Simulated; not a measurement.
# ScSi2: stress in a strained cell

Aim: deform ScSi2 (equal xy, yz and zx engineering shear strains of -2 %) and compute stress, forces and field gradients with LAPW, PAW and all-electron datasets made for the crystal.

Program: an electronic-structure code. Level of theory: DFT PBEsol, scalar-relativistic. These are calculated values, not measurements.

## Step 1: The structure to begin with

It takes space group P6/mmm (No. 191, hexagonal). Conventional cell: a = 3.660 Å, b = 3.660 Å, c = 3.870 Å, α = 90.00°, β = 90.00°, γ = 120.00°. Around Sc (site symmetry 6/mmm) lie 12 Si at 2.87 Å. Si (site symmetry -6m2) is surrounded by 3 Si at 2.11 Å and 6 Sc at 2.87 Å.

As a file:

```xyz
3
Lattice="3.6600 0.0000 0.0000 -1.8300 3.1697 0.0000 0.0000 0.0000 3.8700" Properties=species:S:1:pos:R:3 pbc="T T T"
Sc    0.0000    0.0000    0.0000
Si    0.0000    2.1131    1.9350
Si    1.8300    1.0566    1.9350
```

Atoms are numbered in the order of the input: Sc1, Si2, Si3.

## Step 2: After the deformation

Space group P6/mmm before, P-1 after.

## Step 3: All-electron LAPW

File input.yaml:

```yaml
crystal:
  lattice:
    - [3.6599987106, -0.0365999871, -0.0365999871]
    - [-1.8616958739, 3.1879518548, -0.0133965251]
    - [-0.0387, -0.0387, 3.87]
  atoms:
    - { symbol: Sc, position: [0.0, 0.0, 0.0] }
    - { symbol: Si, position: [0.3333333333, 0.6666666667, 0.5] }
    - { symbol: Si, position: [0.6666666667, 0.3333333333, 0.5] }
kpoints:
  mp_grid: { grid: [13, 13, 11] }
  band_path:
    path:
      - [0.0, 0.0, 0.0]
      - [0.0, 0.0, 0.5]
      - [-0.5, 0.5, 0.0]
      - [0.0, 0.0, 0.0]
      - [0.0, -0.5, 0.0]
      - [-0.5, 0.0, 0.5]
      - [0.0, 0.0, 0.0]
      - [-0.5, 0.0, 0.0]
      - [0.0, -0.5, 0.5]
    npoints: 5
scf:
  occupations: { method: fermi_dirac, width: 0.05 }
hamiltonian:
  xc: pbesol
  pseudopotentials: { kind: all_electron, lapw: { basis_error: 0.001 } }
output:
  forces: true
  stress: true
  eigenvalues: true
```

Launch:

```bash
$ dft run input.yaml --threads 1 --pin off --max-ram 4096MiB --backend cpu --events-out ev --progress --plain --runs-dir out
```

Log, cut to the lines that bear on the results:

```text
LAPW: plane waves up to 9.001 Å⁻¹, error target 1.0e-3 eV per atom; small_component_spin mean_spin; Si in spheres of 1.048 Å, 12 of its electrons in bands, Dirac shells []; Sc in spheres of 1.196 Å, 19 of its electrons in bands, Dirac shells []
[...]
Pseudopotentials: kind: all_electron
Pseudopotential: Sc, LAPW, valence charge 19, Koelling and Harmon's equation, gaussian nucleus
Pseudopotential: Si, LAPW, valence charge 12, Koelling and Harmon's equation, gaussian nucleus
Functional definition: PBEsol
[...]
Crystal: 3 atoms, lattice volume = 44.882 Å³
Basis set: ecut = 308.66424997786055 eV, 559 PW (Γ), exchange–correlation at level 2
Bands: 26, of which v1, the nominal top of the filled ones, is band 22 counted from 1 (21 counted from 0)
Symmetry: 2 space group operations
Space group: P-1 (ITA 2), of the structure as read, at distance tolerance 3.6e-5 Å
k-points: 930 of 1859
[...]
SCF iter   1: F=—  HF=-36528.031476 eV  |F-HF|=—  |Δ(HF+E_count)|=         —  Δρ=3.85e-2  dr2=1.30e0  ethr=3.00e-3  ⟨swp⟩=2.0  Hψ=159763  notcnv=0
[...]
the basis was enlarged: its passes take 277.3 KiB over the memory plan, 1 of 1 planned eigensolver slots
[...]
SCF iter   9: F=-36527.647656 eV  HF=-36527.647656 eV  |F-HF|=4.99e-9  |Δ(HF+E_count)|=   1.27e-7  Δρ=4.08e-6  dr2=1.15e-8  ethr=8.25e-10  ⟨swp⟩=2.4  Hψ=70014  notcnv=0
[...]
NSCF: frozen V_eff on 41 k-points
SCF converged after 9 iterations
Free energy (F): -36527.647656 eV
[...]
E sigma→0 (E₀):  -36527.640553 eV
Entropy (-TS):   -0.014205 eV (-4.735 meV/atom)
Fermi energy:    13.809744 eV
[...]
--- Forces (eV/Å), atoms counted from 1 ---
  atom   1  Sc     0.00000000     0.00000000     0.00000000
  atom   2  Si     0.52732351     0.01100464    -0.01097600
  atom   3  Si    -0.52732351    -0.01100464     0.01097600
[...]
--- Stress (GPa, compression-positive) ---
       34.200786       1.803190       1.065427
        1.803190      33.928617       1.087175
        1.065427       1.087175      -2.603320
  P = ⅓ Tr σ = 21.8420 GPa (218.420 kbar)
--- Band table (eV; the first three rows and the last of 930) ---
  k-point 0: bands = ["-454.1867", "-368.4605", "-368.4583", "-368.4466", "-120.0399", "-120.0136", "-76.3351", "-76.3344", "-76.2801", "-76.2656", "-76.2648", "-76.2575", "-35.5323", "-14.3290", "-14.2655", "-14.2491", "-0.0154", "10.2846", "10.3135", "10.4456", "11.7185", "14.6989", [...]
[...]
```

It took 4.7 min on 1 thread of Arm Neoverse V1, shared host; peak memory 2.8 GiB.

Result: pressure 21.84 GPa; no gap; largest force 0.528 eV/Å.

## Step 4: PAW on the default files

File input.yaml:

```yaml
crystal:
  lattice:
    - [3.6599987106, -0.0365999871, -0.0365999871]
    - [-1.8616958739, 3.1879518548, -0.0133965251]
    - [-0.0387, -0.0387, 3.87]
  atoms:
    - { symbol: Sc, position: [0.0, 0.0, 0.0] }
    - { symbol: Si, position: [0.3333333333, 0.6666666667, 0.5] }
    - { symbol: Si, position: [0.6666666667, 0.3333333333, 0.5] }
kpoints:
  mp_grid: { grid: [13, 13, 11] }
scf:
  occupations: { method: fermi_dirac, width: 0.05 }
hamiltonian:
  xc: pbesol
  pseudopotentials: { kind: paw }
output:
  forces: true
  stress: true
  eigenvalues: true
  efg: { contact_densities: true }
```

Launch:

```bash
$ dft run input.yaml --threads 1 --pin off --max-ram 4096MiB --backend cpu --events-out ev --progress --plain --runs-dir out
```

Log:

```text
Engine: dft
Pseudopotentials: kind: paw
Pseudopotential: Sc, paw, valence charge 11, recommended cutoff 420 eV (normal)
Pseudopotential: Si, paw, valence charge 4, recommended cutoff 420 eV (normal)
[... 1 set-up line as earlier in the session ...]
  exchange = pbesol_x
  correlation = pbesol_c
Crystal: 3 atoms, lattice volume = 44.882 Å³
Basis set: ecut = 420 eV, 871 PW (Γ), exchange–correlation on 50×50×54 points (8 copies of the dense FFT grid, shifted against one another)
Bands: 14, of which v1, the nominal top of the filled ones, is band 10 counted from 1 (9 counted from 0)
[... 2 set-up lines as earlier in the session ...]
k-points: 930 of 1859
Non-local potential: Sc, projectors of the file, l = 0: 3, l = 1: 2, l = 2: 3, l = 3: 1
Non-local potential: Si, projectors of the file, l = 0: 2, l = 1: 2, l = 2: 2
PAW form: soft (Blöchl's): semilocal exchange-correlation on the pseudo side does not see the compensation charge
PAW frozen core: Sc, regenerated for the run's functional, and the local potential with it (the file was generated under x = pbe(κ = 0.804, μ = 0.2195149727645171), c = pbe(β = 0.06672455060314922))
PAW frozen core: Si, regenerated for the run's functional, and the local potential with it (the file was generated under x = pbe(κ = 0.804, μ = 0.2195149727645171), c = pbe(β = 0.06672455060314922))
PAW one-centre angular grid: Sc, 590 points (default); XC on 64 Gauss nodes
PAW one-centre angular grid: Si, 110 points (default); XC on 64 Gauss nodes
Initial density: superposition of atomic densities (neutral atoms: chi_scale 0, normalization atom), corrected by the library's trained network
Initial wavefunctions: pseudopotential atomic-orbital guess
Functional: x = pbesol(κ = 0.804, μ = 0.12345679012345678), c = pbesol(β = 0.046)
SCF iter   1: F=—  HF=-3354.948738 eV  |F-HF|=—  |Δ(HF+E_count)|=         —  Δρ=2.70e-3  dr2=5.62e-3  ethr=1.77e-3  ⟨swp⟩=5.2  Hψ=77415  notcnv=0
preconditioner: auto → none  [metal: Δε(μ)=0.004 eV  Ē_g=7.626 eV  σ=0.050 eV  W_gap=0.02  n_scr=8 (ndim 8)  ℏωp=18.4 eV  f_vac=0.000  D(μ)=1.78/eV (n_scr^D=20)  sad-step TF]
SCF iter   2: F=—  HF=-3354.947779 eV  |F-HF|=—  |Δ(HF+E_count)|=   9.59e-4  Δρ=1.65e-3  dr2=2.49e-3  ethr=2.96e-5  ⟨swp⟩=1.3  Hψ=20888  notcnv=0
SCF iter   3: F=—  HF=-3354.947254 eV  |F-HF|=—  |Δ(HF+E_count)|=   5.25e-4  Δρ=2.19e-4  dr2=2.43e-5  ethr=1.31e-5  ⟨swp⟩=2.3  Hψ=17035  notcnv=0
SCF iter   4: F=—  HF=-3354.947211 eV  |F-HF|=—  |Δ(HF+E_count)|=   4.31e-5  Δρ=4.10e-5  dr2=1.15e-6  ethr=1.28e-7  ⟨swp⟩=2.0  Hψ=20272  notcnv=0
SCF iter   5: F=—  HF=-3354.947211 eV  |F-HF|=—  |Δ(HF+E_count)|=   2.03e-7  Δρ=1.70e-5  dr2=3.93e-7  ethr=6.06e-9  ⟨swp⟩=2.0  Hψ=18114  notcnv=0  defer=2
SCF iter   6: F=-3354.947211 eV  HF=-3354.947211 eV  |F-HF|=1.60e-8  |Δ(HF+E_count)|=   9.72e-8  Δρ=3.82e-6  dr2=1.89e-8  ethr=5.26e-10  ⟨swp⟩=2.7  Hψ=45139  notcnv=0
SCF 1 converged in 6 iterations: F = -3354.947211 eV  dr2 = 1.89e-8
SCF converged after 6 iterations
Free energy (F): -3354.947211 eV
Harris-Foulkes:  -3354.947211 eV  (|F-HF|=1.60e-8)
Internal energy: -3354.932997 eV  (E = F + TS)
E sigma→0 (E₀):  -3354.940104 eV
Entropy (-TS):   -0.014214 eV (-4.738 meV/atom)
Fermi energy:    12.541770 eV
--- Per-component energies (eV) ---
  E_band       = -90.884411
  E_kinetic    = 356.878649
  E_local      = -843.219123  (includes V_loc(G=0)·N_el)
  E_nonlocal   = 139.226303
  E_hartree    = 304.986997
  E_xc         = -219.808136
  E_vxc        = -231.414097  (∫ρ·V_xc dr)
  E_paw        = -1931.188856  (= ΣΔE_a)
  E_vpaw       = -122.332330  (= ΣTr[D̂ρ^β])
  E_aug_tail   = 0.000020  (compensation charges beyond the density's cutoff)
  E_ewald      = -1162.000997
  E_core_change = 0.192146  (= ΣΔE_core)
  E_smearing   = -0.014214  (= −TS)
  E_closure    = -0.000000  (closes the sum)
  Σ components = -3354.947211   (vs F -3354.947211, Δ=0.00e0)
--- Forces (eV/Å), atoms counted from 1 ---
  atom   1  Sc     0.00000000     0.00000000     0.00000000
  atom   2  Si     0.52861480     0.01097708    -0.01101500
  atom   3  Si    -0.52861480    -0.01097708     0.01101500
  max |Σ_I F_I| component: 0.00e0 eV/Å
--- Stress (GPa, compression-positive) ---
       34.376307       1.809074       1.064510
        1.809074      34.103531       1.086255
        1.064510       1.086254      -2.590810
  P = ⅓ Tr σ = 21.9630 GPa (219.630 kbar)
--- PAW observables at the nuclei: V_zz in 10²¹ V/m², potentials from the cell's mean, atoms counted from 1 ---
  atom   1  Sc V_zz =    -0.891375   η = 0.1319   by run symmetry: allowed
            electrostatic potential = -2372.103068 V   contact ρ = 48422.496773 e/Å³
  atom   2  Si V_zz =    +1.211876   η = 0.6898   by run symmetry: allowed
            electrostatic potential = -1364.869524 V   contact ρ = 12760.005023 e/Å³
  atom   3  Si V_zz =    +1.211876   η = 0.6898   by run symmetry: allowed
            electrostatic potential = -1364.869524 V   contact ρ = 12760.005023 e/Å³
--- Band table (eV; the first three rows and the last of 930) ---
  k-point 0: bands = ["-36.7967", "-15.5963", "-15.5324", "-15.5159", "-1.2810", "9.0195", "9.0490", "9.1809", "10.4492", "13.4298", "13.6785", "13.9132", "14.1699", "14.2002"]
  k-point 1: bands = ["-36.7965", "-15.6024", "-15.5320", "-15.5155", "-1.2217", "8.3689", "9.1002", "9.2306", "11.0735", "12.9647", "13.1645", "13.8328", "14.7908", "14.9033"]
  k-point 2: bands = ["-36.7958", "-15.6187", "-15.5307", "-15.5143", "-1.0548", "7.3542", "9.2484", "9.3739", "12.0202", "12.3559", "12.5409", "14.0121", "14.4439", "14.5318"]
  k-point 929: bands = ["-36.7855", "-15.6416", "-15.5798", "-15.5649", "1.2458", "3.5441", "7.4176", "9.2758", "10.3336", "12.3202", "13.7183", "14.3634", "15.1453", "15.4234"]
```

Run time: 31 s. Hardware: 1 thread of Arm Neoverse V1, shared host; peak memory 0.77 GiB.

In short: pressure 21.96 GPa; no gap; largest force 0.529 eV/Å; Vzz Sc1 -0.89 (η = 0.13), Si2 1.21 (η = 0.69) (10²¹ V/m²).

## Step 5: All-electron PAW on datasets made for the crystal

input.yaml: that of step 4 with these lines changed.

```diff
@@ -15,3 +15,3 @@
   xc: pbesol
-  pseudopotentials: { kind: paw }
+  pseudopotentials: { kind: all_electron, datasets: crystal }
 output:
```

Launch:

```bash
$ dft run input.yaml --threads 1 --pin off --max-ram 4096MiB --backend cpu --events-out ev --progress --plain --runs-dir out
```

Log, cut to the lines that bear on the results:

```text
[...]
[... 1 set-up line as earlier in the session ...]
Pseudopotential: Sc, paw, valence charge 11, recommended cutoff 240 eV (normal), Koelling and Harmon's equation, gaussian nucleus
Pseudopotential: Si, paw, valence charge 4, recommended cutoff 240 eV (normal), Koelling and Harmon's equation, gaussian nucleus
[... 1 set-up line as earlier in the session ...]
[...]
Crystal: 3 atoms, lattice volume = 44.882 Å³
Basis set: ecut = 240 eV, 385 PW (Γ), exchange–correlation on 40×40×40 points (8 copies of the dense FFT grid, shifted against one another)
Bands: 14, of which v1, the nominal top of the filled ones, is band 10 counted from 1 (9 counted from 0)
[... 2 set-up lines as earlier in the session ...]
k-points: 930 of 1859
[...]
--- Stress (GPa, compression-positive) ---
       34.193171       1.803102       1.065447
        1.803102      33.921170       1.087186
        1.065447       1.087186      -2.605944
  P = ⅓ Tr σ = 21.8361 GPa (218.361 kbar)
--- PAW observables at the nuclei: V_zz in 10²¹ V/m², potentials from the cell's mean, atoms counted from 1 ---
  atom   1  Sc V_zz =    -0.947493   η = 0.1486   by run symmetry: allowed
            electrostatic potential = -2370.756313 V   contact ρ = 48467.849000 e/Å³
  atom   2  Si V_zz =    +1.042243   η = 0.8005   by run symmetry: allowed
            electrostatic potential = -1362.995182 V   contact ρ = 12768.905469 e/Å³
  atom   3  Si V_zz =    +1.042243   η = 0.8005   by run symmetry: allowed
            electrostatic potential = -1362.995182 V   contact ρ = 12768.905469 e/Å³
--- Band table (eV; the first three rows and the last of 930) ---
  k-point 0: bands = ["-35.5322", "-14.3289", "-14.2654", "-14.2490", "-0.0153", "10.2846", "10.3135", "10.4455", "11.7185", "14.6989", "14.9463", "15.1805", "15.4374"]
[...]
```

Wall time 87 s (1 thread of Arm Neoverse V1, shared host); peak memory 1.4 GiB.

This run gives: pressure 21.84 GPa; no gap; largest force 0.528 eV/Å; Vzz Sc1 -0.95 (η = 0.15), Si2 1.04 (η = 0.80) (10²¹ V/m²).

## Step 6: Side by side

Stress (GPa, compression positive):

```
          method     xx     yy     zz    yz    xz    xy
            LAPW  34.20  33.93  -2.60  1.09  1.07  1.80
             PAW  34.38  34.10  -2.59  1.09  1.06  1.81
crystal datasets  34.19  33.92  -2.61  1.09  1.07  1.80
```

Forces (eV/Å):

```csv
atom,LAPW x,LAPW y,LAPW z,PAW x,PAW y,PAW z,crystal datasets x,crystal datasets y,crystal datasets z
Sc1,0.000,0.000,0.000,0.000,0.000,0.000,0.000,0.000,0.000
Si2,0.527,0.011,-0.011,0.529,0.011,-0.011,0.527,0.011,-0.011
Si3,-0.527,-0.011,0.011,-0.529,-0.011,0.011,-0.527,-0.011,0.011
```

| method | pressure (GPa) | largest force (eV/Å) | Vzz Sc1 (10²¹ V/m²) | Vzz Si2 (10²¹ V/m²) | SCF cycles, by the record's count |
| --- | --- | --- | --- | --- | --- |
| LAPW | 21.84 | 0.528 | – | – | 9 |
| PAW | 21.96 | 0.529 | -0.89 | 1.21 | 6 |
| crystal datasets | 21.84 | 0.528 | -0.95 | 1.04 | 9 |

## Step 7: Summary of results

```
                                 quantity                                              value
                                 pressure  LAPW 21.84, PAW 21.96, crystal datasets 21.84 GPa
largest shear or deviatoric stress (LAPW)                                          24.45 GPa
```

What this shows: The largest part of the stress beyond the pressure is 24.45 GPa in size, in the zz component; the atoms are carried along and not relaxed. No run of the undeformed cell stands beside it, so pressure and stress hold what the given cell had before the change, as far as its symmetry allows. PAW: stress within 0.18 GPa of LAPW, forces within 2 meV/Å. Crystal datasets: stress within 0.01 GPa of LAPW, forces within 1 meV/Å.
